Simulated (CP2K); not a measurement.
# CH6AlNO (SMILES C[O][AlH][NH2]): GFN1-xTB

What is the energy difference between two shapes of CH6AlNO at GFN1-xTB? 

Program for the calculation: CP2K 2026.2.

4 further runs of the same task are left out: 4 set aside as unsound or not needed.

## Step 1: Starting point

CH6AlNO: 10 atoms, total charge 0, spin state singlet. SMILES: `C[O][AlH][NH2]`. Geometry: a GFN2-xTB relaxation, a rough one for these elements and not checked as a minimum. This is one conformer, not always the lowest.

Bond lengths: C1–O2 1.396 Å, O2–Al3 1.649 Å, Al3–N4 1.780 Å, C1–H5 1.093 Å, C1–H6 1.093 Å, C1–H7 1.093 Å, Al3–H8 1.512 Å, N4–H9 1.010 Å, N4–H10 1.013 Å. Some angles: C1–O2–Al3 179.6°, O2–Al3–N4 125.0°, O2–C1–H5 110.0°, O2–C1–H6 110.1°, O2–C1–H7 110.3°, O2–Al3–H8 113.6°, N4–Al3–H8 121.4°, Al3–N4–H9 125.4°, Al3–N4–H10 126.3°, H5–C1–H6 108.9°.

## Step 2: A single-point energy at GFN1-xTB

Input file mol.inp:

```
&GLOBAL
   PROJECT mol
   RUN_TYPE ENERGY
   PRINT_LEVEL MEDIUM
&END

&FORCE_EVAL
   METHOD QS
   &DFT
      &QS
         METHOD XTB
         EPS_DEFAULT 1.0E-10
         &XTB
            GFN_TYPE TBLITE
            &TBLITE
               METHOD GFN1
            &END
            CHECK_ATOMIC_CHARGES F
         &END
      &END
      &POISSON
         PERIODIC NONE
         POISSON_SOLVER ANALYTIC
      &END
      &SCF
         SCF_GUESS ATOMIC
         EPS_SCF 1.0E-06
         MAX_SCF 150
         ADDED_MOS 4
         &DIAGONALIZATION
            ALGORITHM STANDARD
         &END
         &MIXING
            METHOD DIRECT_P_MIXING
            ALPHA 0.4
         &END
      &END
      # extra output
      &PRINT
         &MOMENTS
            PERIODIC F
            REFERENCE COM
            MAX_MOMENT 1
         &END
         &MO ON
            ENERGIES T
            OCCUPATION_NUMBERS T
            NDIGITS 6
            &EACH
               QS_SCF 0
            &END
            ADD_LAST NUMERIC
         &END
         &HIRSHFELD OFF
         &END
      &END
   &END
   &SUBSYS
      &CELL
         ABC 15.5 12.9 13.8
         PERIODIC NONE
      &END
      &COORD
         C     -1.643810     0.266520    -1.147800
         O     -0.664520    -0.112620    -0.227380
         Al     0.499320    -0.553300     0.854160
         N      2.125910     0.162350     0.950230
         H     -1.612180    -0.391870    -2.019980
         H     -2.634460     0.199720    -0.690210
         H     -1.476760     1.295350    -1.476220
         H      0.065830    -1.653570     1.796440
         H      2.842220    -0.098960     1.613200
         H      2.498450     0.886360     0.347580
      &END
      &TOPOLOGY
         &CENTER_COORDINATES
         &END
      &END
   &END
&END
```

Command:

```sh
$ OMP_NUM_THREADS=1 cp2k.psmp -i mol.inp -o mol.out
```

Log:

```text
CP2K| version string:                                       CP2K version 2026.2
[...]
 GLOBAL| Method name                                                        CP2K
[...]
 GLOBAL| Run type                                                         ENERGY
[...]
                             - Atoms:                                         10
[...]
                             - Spherical basis functions:                     33
[...]
 Number of electrons:                                                         24
[...]
  *** SCF run converged in    15 steps ***
[...]
  Fermi energy:                                                -0.23909326727379
[...]
 TB_DIPOLE| Moment [Debye]          0.46565967       0.20256434      -0.00295585
 TB_DIPOLE| Derivative [a.u.]       0.00000000       0.00000000       0.00000000
[...]
 ENERGY| Total FORCE_EVAL ( QS ) energy [hartree]            -14.600161945642132
[...]
```

Run time: 0.44 s. Hardware: 1 thread of Arm Neoverse N1, shared host; peak memory 0.14 GiB.

## Step 3: The distorted shape, same level

Input file molecule.inp:

```
&GLOBAL
   PROJECT molecule
   RUN_TYPE ENERGY
   PRINT_LEVEL MEDIUM
&END GLOBAL

&FORCE_EVAL
   METHOD QS
   &DFT
      &QS
         METHOD XTB
         EPS_DEFAULT 1.0E-10
         &XTB
            GFN_TYPE TBLITE
            &TBLITE
               METHOD GFN1
            &END TBLITE
            CHECK_ATOMIC_CHARGES F
         &END XTB
      &END QS
      &POISSON
         PERIODIC NONE
         POISSON_SOLVER ANALYTIC
      &END POISSON
      &SCF
         SCF_GUESS ATOMIC
         EPS_SCF 1.0E-06
         MAX_SCF 150
         ADDED_MOS 4
         &DIAGONALIZATION
            ALGORITHM STANDARD
         &END DIAGONALIZATION
         &MIXING
            METHOD DIRECT_P_MIXING
            ALPHA 0.4
         &END MIXING
      &END SCF
      &PRINT
         &MOMENTS
            PERIODIC F
            REFERENCE COM
            MAX_MOMENT 1
         &END MOMENTS
         &MO ON
            ENERGIES T
            OCCUPATION_NUMBERS T
            NDIGITS 6
            &EACH
               QS_SCF 0
            &END EACH
            ADD_LAST NUMERIC
         &END MO
         &HIRSHFELD OFF
         &END HIRSHFELD
      &END PRINT
   &END DFT
   &SUBSYS
      &CELL
         ABC 15.5 13 13.8
         PERIODIC NONE
      &END CELL
      &COORD
         C     -1.654755     0.278271    -1.112822
         O     -0.636430    -0.046649    -0.170168
         Al     0.453364    -0.547127     0.816320
         N      2.046690     0.115543     0.946275
         H     -1.621751    -0.480125    -1.971039
         H     -2.672627     0.221521    -0.629103
         H     -1.500478     1.256497    -1.450670
         H      0.008387    -1.739654     1.827587
         H      2.861640    -0.106502     1.599098
         H      2.469916     0.929488     0.368578
      &END COORD
      &TOPOLOGY
         &CENTER_COORDINATES
         &END CENTER_COORDINATES
      &END TOPOLOGY
   &END SUBSYS
&END FORCE_EVAL
```

Command:

```sh
$ OMP_NUM_THREADS=1 cp2k.psmp molecule.inp > molecule.out
```

Log:

```text
CP2K| version string:                                       CP2K version 2026.2
[...]
 GLOBAL| Method name                                                        CP2K
[...]
 GLOBAL| Run type                                                         ENERGY
[...]
                             - Atoms:                                         10
[...]
                             - Spherical basis functions:                     33
[...]
 Number of electrons:                                                         24
[...]
  *** SCF run converged in    14 steps ***
[...]
  Fermi energy:                                                -0.23391719263091
[...]
 TB_DIPOLE| Moment [Debye]          0.32480857       0.49810246      -0.49316629
 TB_DIPOLE| Derivative [a.u.]       0.00000000       0.00000000       0.00000000
[...]
 ENERGY| Total FORCE_EVAL ( QS ) energy [hartree]            -14.577736933062781
[...]
```

It took 0.44 s on 1 thread of Arm Neoverse N1, shared host; peak memory 0.14 GiB.

## Step 4: Outcome

At GFN1-xTB:

```
                                                  quantity         value
                                 first shape: total energy  -14.60016 Eh
    first shape: dipole moment (from atomic charges alone)        0.51 D
                                  first shape: HOMO energy     -10.56 eV
                                  first shape: LUMO energy      -5.61 eV
                                first shape: HOMO–LUMO gap       4.95 eV
                             distorted shape: total energy  -14.57774 Eh
distorted shape: dipole moment (from atomic charges alone)        0.77 D
                              distorted shape: HOMO energy     -10.53 eV
                              distorted shape: LUMO energy      -5.47 eV
                            distorted shape: HOMO–LUMO gap       5.06 eV
                    energy change with the atoms displaced      0.610 eV
```

**Reading.** With the atoms displaced the energy rises by 0.61 eV (14.1 kcal/mol). The first shape isn't relaxed at this level, so the change isn't measured from a minimum. The dipole (first shape) comes from point charges on the atoms alone, without atomic dipoles, so it is partial. The dipole (distorted shape) comes from point charges on the atoms alone, without atomic dipoles, so it is partial.
